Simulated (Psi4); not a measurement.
**SiCNCl2F (SMILES N#C[Si](F)(Cl)Cl), step by step**

Aim: a structure relaxation (singlet SiCNCl2F, CAM-B3LYP/def2-SVPD), then a single-point energy (doublet SiCNCl2F+, UCAM-B3LYP/def2-SVPD), then a structure relaxation (doublet SiCNCl2F+, UCAM-B3LYP/def2-SVPD), then a single-point energy (doublet SiCNCl2F−, UCAM-B3LYP/def2-SVPD), then a structure relaxation (doublet SiCNCl2F−, UCAM-B3LYP/def2-SVPD) of CCl2FNSi. 

The calculation is run with Psi4 1.11.

**1. Starting point**

The species is SiCNCl2F (6 atoms), meant as a singlet with charge 0. SMILES: `N#C[Si](F)(Cl)Cl`. Geometry: relaxed at PBE0-D4/def2-TZVP. The run starts from this shape.

Bond lengths: N1–C2 1.151 Å, C2–Si3 1.830 Å, Si3–F4 1.572 Å, Si3–Cl5 2.006 Å, Si3–Cl6 2.006 Å. Angles: N1–C2–Si3 179.1°, C2–Si3–F4 107.4°, C2–Si3–Cl5 109.0°, C2–Si3–Cl6 109.0°, F4–Si3–Cl5 109.6°, F4–Si3–Cl6 109.6°, Cl5–Si3–Cl6 112.0°.

**2. A structure relaxation at CAM-B3LYP/def2-SVPD (density fitting) (run 1)**

Contents of calc.inp:

```
memory 1.6 GB

molecule geom {
  N      1.752600    -1.361000     1.114200
  C      0.923100    -0.763300     0.585900
  Si    -0.381900     0.210300    -0.249400
  F     -1.471500    -0.801900    -0.758800
  Cl     0.422900     1.177100    -1.812500
  Cl    -1.203100     1.474700     1.074300
  symmetry c1
}

set {
  basis def2-SVPD
}

opt('cam-b3lyp')
print_variables()
```

Command:

```sh
$ psi4 -n 1 calc.inp calc.out
```

calc.out:

```text
[...]
  Running in c1 symmetry.
[...]
  Nuclear repulsion =  414.637220120483050
[...]
  Multiplicity = 1
[...]
  Nalpha       = 35
  Nbeta        = 35
[...]
    Number of basis functions: 141
[...]
   @DF-RKS iter   1: -1402.06369364352508   -3.19748e-01   4.09498e-03 ADIIS/DIIS
[...]
   @DF-RKS iter   8: -1402.20721628569936    1.59162e-12   4.98147e-09 DIIS
[...]
  @DF-RKS Final Energy: -1402.20721628569936
   => Energetics <=
    Nuclear Repulsion Energy =            410.2933998452509741
    One-Electron Energy =               -2751.0823833384120007
    Two-Electron Energy =                1014.6077884902024380
    DFT Exchange-Correlation Energy =     -76.0260212827406860
    Empirical Dispersion Energy =           0.0000000000000000
    VV10 Nonlocal Energy =                  0.0000000000000000
    Total Energy =                      -1402.2072162856993600
[...]
  -Total Gradient:
     Atom            X                  Y                   Z
    ------   -----------------  -----------------  -----------------
       1        0.000065491015     0.000076263716     0.000024917398
       2        0.000009274390    -0.000043895427     0.000014114246
       3       -0.000147021953    -0.000132644937    -0.000069119731
       4        0.000090135747     0.000054446138     0.000044120560
       5        0.000036436616     0.000001414863    -0.000051130304
       6       -0.000023460808     0.000011098192     0.000057002416
[...]
```

On the terminal:

```text
Optimizer: Optimization complete!
```

Run time: 38 s. Hardware: 1 thread of AMD EPYC 9R45 (Zen 5), shared host; peak memory 1 GiB.

Step by step:

```csv
step,energy from the first frame kept (eV),largest force (eV/Å)
0,0.0000,1.3881
1,-0.0333,0.3720
2,-0.0359,0.0548
3,-0.0360,0.0108
```

After the run. Bond lengths: N1–C2 1.153 Å, C2–Si3 1.835 Å, Si3–F4 1.607 Å, Si3–Cl5 2.028 Å, Si3–Cl6 2.028 Å. Angles: N1–C2–Si3 179.3°, C2–Si3–F4 107.2°, C2–Si3–Cl5 109.7°, C2–Si3–Cl6 109.7°, F4–Si3–Cl5 109.1°, F4–Si3–Cl6 109.1°, Cl5–Si3–Cl6 112.0°.

**3. The doublet cation: the energy at UCAM-B3LYP/def2-SVPD (density fitting) (run 2)**

Contents of calc.inp:

```
memory 1.6 GB

molecule m {
  1 2
  N      3.32789841    -2.60787685     2.11831685
  C      1.76554655    -1.46258188     1.12100443
  Si    -0.69843144     0.39773066    -0.45831528
  F     -2.80455199    -1.55526917    -1.44322731
  Cl     0.80547686     2.24281389    -3.46106741
  Cl    -2.29915230     2.81109611     2.05088008
  units au
  symmetry c1
}

set reference uks

energy_value, wavefunction = energy('cam-b3lyp/def2-SVPD', return_wfn=True)
print_variables()
```

Command:

```sh
$ psi4 calc.inp calc.out -n 1
```

calc.out:

```text
[...]
  Running in c1 symmetry.
[...]
  Nuclear repulsion =  410.293412569325710
[...]
  Multiplicity = 2
[...]
  Nalpha       = 35
  Nbeta        = 34
[...]
    Number of basis functions: 141
[...]
   @DF-UKS iter   1: -1401.56673479563938    9.01014e-02   4.20613e-03 ADIIS/DIIS
[...]
   @DF-UKS iter  20: -1401.74077786822249   -6.64556e-08   4.89736e-07 DIIS
[...]
   @S^2 Observed:                7.618644971E-01
[...]
  @DF-UKS Final Energy: -1401.74077786822249
   => Energetics <=
    Nuclear Repulsion Energy =            410.2934125693257101
    One-Electron Energy =               -2735.3387603676146682
    Two-Electron Energy =                 999.0992395296059385
    DFT Exchange-Correlation Energy =     -75.7946695995391622
    Empirical Dispersion Energy =           0.0000000000000000
    VV10 Nonlocal Energy =                  0.0000000000000000
    Total Energy =                      -1401.7407778682224944
[...]
 Multipole Moments:
 ------------------------------------------------------------------------------------
     Multipole            Electronic (a.u.)      Nuclear  (a.u.)        Total (a.u.)
 ------------------------------------------------------------------------------------
 L = 1.  Multiply by 2.5417464519 to convert [e a0] to [Debye]
 Dipole X            :         -1.6010825            1.5261950           -0.0748874
 Dipole Y            :          1.7477269           -0.5997851            1.1479418
 Dipole Z            :         -1.0816726            0.9212723           -0.1604003
 Magnitude           :                                                    1.1615105
[...]
```

Wall time 22 s (1 thread of AMD EPYC 9R45 (Zen 5), shared host); peak memory 0.94 GiB.

**4. The doublet cation: a structure relaxation at UCAM-B3LYP/def2-SVPD (density fitting) (run 3)**

Contents of input.inp:

```
memory 1600 MB

molecule {
  1 2
  N      1.761048    -1.380029     1.120965
  C      0.934287    -0.773965     0.593210
  Si    -0.369594     0.210470    -0.242530
  F     -1.484105    -0.823013    -0.763723
  Cl     0.426240     1.186846    -1.831518
  Cl    -1.216659     1.487568     1.085279
  symmetry c1
}

set basis def2-SVPD
set reference uks
set geom_maxiter 50

result = opt('cam-b3lyp')
print_variables()
```

Command:

```sh
$ psi4 -n 1 input.inp input.out
```

input.out:

```text
[...]
  Running in c1 symmetry.
[...]
  Nuclear repulsion =  410.293412310812300
[...]
  Multiplicity = 2
[...]
  Nalpha       = 35
  Nbeta        = 34
[...]
    Number of basis functions: 141
[...]
   @DF-UKS iter   1: -1401.56673482322776    9.01018e-02   4.20613e-03 ADIIS/DIIS
[...]
   @DF-UKS iter   9: -1401.75939910789157   -1.04592e-11   5.73255e-09 DIIS
[...]
   @S^2 Observed:                7.561268006E-01
[...]
  @DF-UKS Final Energy: -1401.75939910789157
   => Energetics <=
    Nuclear Repulsion Energy =            414.5068354805169406
    One-Electron Energy =               -2743.4911544100596075
    Two-Electron Energy =                1003.0243355584137817
    DFT Exchange-Correlation Energy =     -75.7994157367627110
    Empirical Dispersion Energy =           0.0000000000000000
    VV10 Nonlocal Energy =                  0.0000000000000000
    Total Energy =                      -1401.7593991078913405
[...]
  -Total Gradient:
     Atom            X                  Y                   Z
    ------   -----------------  -----------------  -----------------
       1       -0.000152122384     0.000156862507    -0.000102672480
       2        0.000163218003    -0.000144910820     0.000108297561
       3        0.000159738069    -0.000066583379     0.000096168645
       4       -0.000061481601     0.000062776651    -0.000041068220
       5        0.000024775615     0.000118974374    -0.000015971754
       6        0.000009803696     0.000121705159     0.000010314745
[...]
```

Standard output:

```text
Optimizer: Optimization complete!
```

Run time: 4.1 min. Hardware: 1 thread of AMD EPYC 9R45 (Zen 5), shared host; peak memory 1 GiB.

Step by step:

```csv
step,energy from the first frame kept (eV),largest force (eV/Å)
0,0.0000,2.1786
1,-0.1543,1.8281
2,2.4292,10.0767
3,0.0083,6.8839
4,-0.3561,2.7389
5,-0.4384,0.7991
6,-0.4833,0.7612
7,-0.4965,0.3073
8,-0.5050,0.0861
9,-0.5063,0.0376
10,-0.5066,0.0237
11,-0.5067,0.0188
12,-0.5067,0.0125
```

After the run. Bond lengths: N1–C2 1.154 Å, C2–Si3 1.789 Å, Si3–F4 1.575 Å, Si3–Cl5 2.086 Å, Si3–Cl6 2.086 Å. Angles: N1–C2–Si3 178.7°, C2–Si3–F4 115.3°, C2–Si3–Cl5 115.2°, C2–Si3–Cl6 115.2°, F4–Si3–Cl5 112.1°, F4–Si3–Cl6 112.1°, Cl5–Si3–Cl6 82.7°.

**5. The doublet anion: the energy at UCAM-B3LYP/def2-SVPD (density fitting) (run 4)**

Contents of ccl2fnsi.py:

```python
import psi4

psi4.set_memory(1600000000)
psi4.set_num_threads(1)
psi4.set_output_file('psi4.out', False)

m = psi4.geometry("""
-1 2
N      1.761048    -1.380029     1.120965
C      0.934287    -0.773965     0.593210
Si    -0.369594     0.210470    -0.242530
F     -1.484105    -0.823013    -0.763723
Cl     0.426240     1.186846    -1.831518
Cl    -1.216659     1.487568     1.085279
symmetry c1
""")

psi4.set_options({
    'basis': 'def2-SVPD',
    'reference': 'uks',
})

E = psi4.energy('cam-b3lyp')
print('E =', round(E, 9))
for k, v in sorted(psi4.core.scalar_variables().items()):
    print(f'{k:45s} {v:18.10f}')
```

Command:

```sh
$ python ccl2fnsi.py
```

psi4.out:

```text
[...]
  Running in c1 symmetry.
[...]
  Nuclear repulsion =  410.293412310812300
[...]
  Multiplicity = 2
[...]
  Nalpha       = 36
  Nbeta        = 35
[...]
    Number of basis functions: 141
[...]
   @DF-UKS iter   1: -1401.89159695930289   -2.34760e-01   5.33058e-03 DIIS/ADIIS
[...]
   @DF-UKS iter  14: -1402.19705194381368   -8.39766e-07   8.28273e-07 DIIS
[...]
   @S^2 Observed:                7.564864367E-01
[...]
  @DF-UKS Final Energy: -1402.19705194381368
   => Energetics <=
    Nuclear Repulsion Energy =            410.2934123108123003
    One-Electron Energy =               -2765.2989354201718015
    Two-Electron Energy =                1029.0173790115179600
    DFT Exchange-Correlation Energy =     -76.2089078459724760
    Empirical Dispersion Energy =           0.0000000000000000
    VV10 Nonlocal Energy =                  0.0000000000000000
    Total Energy =                      -1402.1970519438136762
[...]
 Multipole Moments:
 ------------------------------------------------------------------------------------
     Multipole            Electronic (a.u.)      Nuclear  (a.u.)        Total (a.u.)
 ------------------------------------------------------------------------------------
 L = 1.  Multiply by 2.5417464519 to convert [e a0] to [Debye]
 Dipole X            :         -2.9514914            1.5261950           -1.4252963
 Dipole Y            :          2.0334109           -0.5997851            1.4336258
 Dipole Z            :         -1.8714971            0.9212723           -0.9502247
 Magnitude           :                                                    2.2337590
[...]
```

Standard output:

```text
E = -1402.197051944
CURRENT ENERGY                                  -1402.1970519438
CURRENT REFERENCE ENERGY                        -1402.1970519438
DD SOLVATION ENERGY                                 0.0000000000
DFT FUNCTIONAL TOTAL ENERGY                     -1402.1970519438
DFT TOTAL ENERGY                                -1402.1970519438
DFT VV10 ENERGY                                     0.0000000000
DFT XC ENERGY                                     -76.2089078460
GRID ELECTRONS ALPHA                               36.0000050055
GRID ELECTRONS BETA                                35.0000022975
GRID ELECTRONS TOTAL                               71.0000073030
NUCLEAR REPULSION ENERGY                          410.2934123108
ONE-ELECTRON ENERGY                             -2765.2989354202
PCM POLARIZATION ENERGY                             0.0000000000
PE ENERGY                                           0.0000000000
SCF ITERATION ENERGY                            -1402.1970519438
SCF ITERATIONS                                     14.0000000000
SCF TOTAL ENERGY                                -1402.1970519438
TWO-ELECTRON ENERGY                              1029.0173790115
XC GRID RADIAL POINTS                              75.0000000000
XC GRID SPHERICAL POINTS                          302.0000000000
XC GRID TOTAL POINTS                           129842.0000000000
```

Run time: 16 s. Hardware: 1 thread of AMD EPYC 9R45 (Zen 5), shared host; peak memory 0.94 GiB.

**6. The doublet anion: a geometry optimisation at UCAM-B3LYP/def2-SVPD (density fitting) (run 5)**

Contents of ccl2fnsi.xyz:

```xyz
6
CCl2FNSi
N      1.761048    -1.380029     1.120965
C      0.934287    -0.773965     0.593210
Si    -0.369594     0.210470    -0.242530
F     -1.484105    -0.823013    -0.763723
Cl     0.426240     1.186846    -1.831518
Cl    -1.216659     1.487568     1.085279
```

Contents of job.py:

```python
import psi4

psi4.set_memory(1600000000)
psi4.set_num_threads(1)
psi4.core.set_output_file('ccl2fnsi.out', False)

with open('ccl2fnsi.xyz') as f:
    atoms = ''.join(f.readlines()[2:])
geom = psi4.geometry('-1 2\n' + atoms + 'symmetry c1')

options = {'basis': 'def2-SVPD', 'reference': 'uks', 'geom_maxiter': 50}
psi4.set_options(options)

result, w = psi4.optimize("cam-b3lyp", return_wfn=True)
print('E =', round(result, 9))
print(geom.to_string(dtype='xyz', units='Angstrom'))
```

Command:

```sh
$ python job.py
```

ccl2fnsi.out:

```text
gradient() will perform analytic gradient computation.

   => Loading Basis Set <=

    Name: DEF2-SVPD
    Role: ORBITAL
    Keyword: BASIS

         ---------------------------------------------------------
                                   SCF
                              UKS Reference
                        1 Threads,   1525 MiB Core
         ---------------------------------------------------------

  ==> Geometry <==

    Molecular point group: c1
    Full point group: C1

[... 157 lines left out ...]
   @DF-UKS iter   4: -1402.18999030650139   -2.77456e-02   7.35513e-04 DIIS/ADIIS
[... 16 lines left out ...]
  Energy and wave function converged.
[... 93 lines left out ...]
 Dipole Z            :         -1.8712763            0.9212723           -0.9500039
[... 129 lines left out ...]
   @S   Observed:                5.000000000E-01
[... 183 lines left out ...]
	  Convergence Criteria     1.00e-06 *    3.00e-04 *             o    1.20e-03 *             o
[... 14 lines left out ...]
    Structure for next step:
    Molecular point group: c1
    Full point group: C1

    Geometry (in Angstrom), charge = -1, multiplicity = 2:

    N            2.002398968919    -1.598028456698     0.708533432495
    C            1.088428632835    -1.014123114062     1.064860491619
    SI          -0.104543797389     0.108076426182     0.008187027591
    F           -1.381008851904    -0.885855134831    -0.661758613934
    CL           1.041196894264     0.358259318931    -1.906842148728
    CL          -1.382618089057     1.024484785048     1.610673926997

PsiException: Could not converge geometry optimization in 50 iterations.

[set-up sections that repeat, and orbital energies of the middle runs, are left out above]
```

Run time: 12 min. Hardware: 1 thread of AMD EPYC 9R45 (Zen 5), shared host; peak memory 1 GiB.

No converged result was reached.

**7. Summary of results**

| quantity | value |
| --- | --- |
| run 1, CAM-B3LYP/def2-SVPD: total energy at the end | -1402.20722 Eh |
| run 1, CAM-B3LYP/def2-SVPD: dipole moment | 2.19 D |
| run 1, CAM-B3LYP/def2-SVPD: HOMO energy | -11.65 eV |
| run 1, CAM-B3LYP/def2-SVPD: LUMO energy | -0.53 eV |
| run 1, CAM-B3LYP/def2-SVPD: HOMO–LUMO gap | 11.12 eV |
| doublet cation, run 2: total energy | -1401.74078 Eh |
| doublet cation, run 2: HOMO energy (highest over α and β) | -17.00 eV |
| doublet cation, run 2: LUMO energy (lowest over α and β) | -13.73 eV |
| doublet cation, run 2: ⟨S²⟩ | 0.762 |
| doublet cation, run 3: total energy at the end | -1401.75940 Eh |
| doublet cation, run 3: HOMO energy (highest over α and β) | -17.27 eV |
| doublet cation, run 3: LUMO energy (lowest over α and β) | -12.22 eV |
| doublet cation, run 3: ⟨S²⟩ | 0.756 |
| doublet anion, run 4: total energy | -1402.19705 Eh |
| doublet anion, run 4: HOMO energy (highest over α and β) | 1.08 eV |
| doublet anion, run 4: LUMO energy (lowest over α and β) | 4.13 eV |
| doublet anion, run 4: ⟨S²⟩ | 0.756 |
| doublet anion, run 5 | no result (not converged) |
| adiabatic ionisation energy (to the doublet cation, no zero-point term) | 12.186 eV |

The adiabatic ionisation energy (to the doublet cation, no zero-point term) is 12.19 eV (1176 kJ/mol). The optimisation (run 1, CAM-B3LYP/def2-SVPD) took 4 steps and changed the energy by -0.036 eV. The optimisation (doublet cation, run 3) took 13 steps and changed the energy by -0.507 eV. The HOMO (doublet anion, run 4) lies at positive energy, 1.08 eV; only total energies tell whether the electron is bound. 1 of the 5 runs did not end normally.
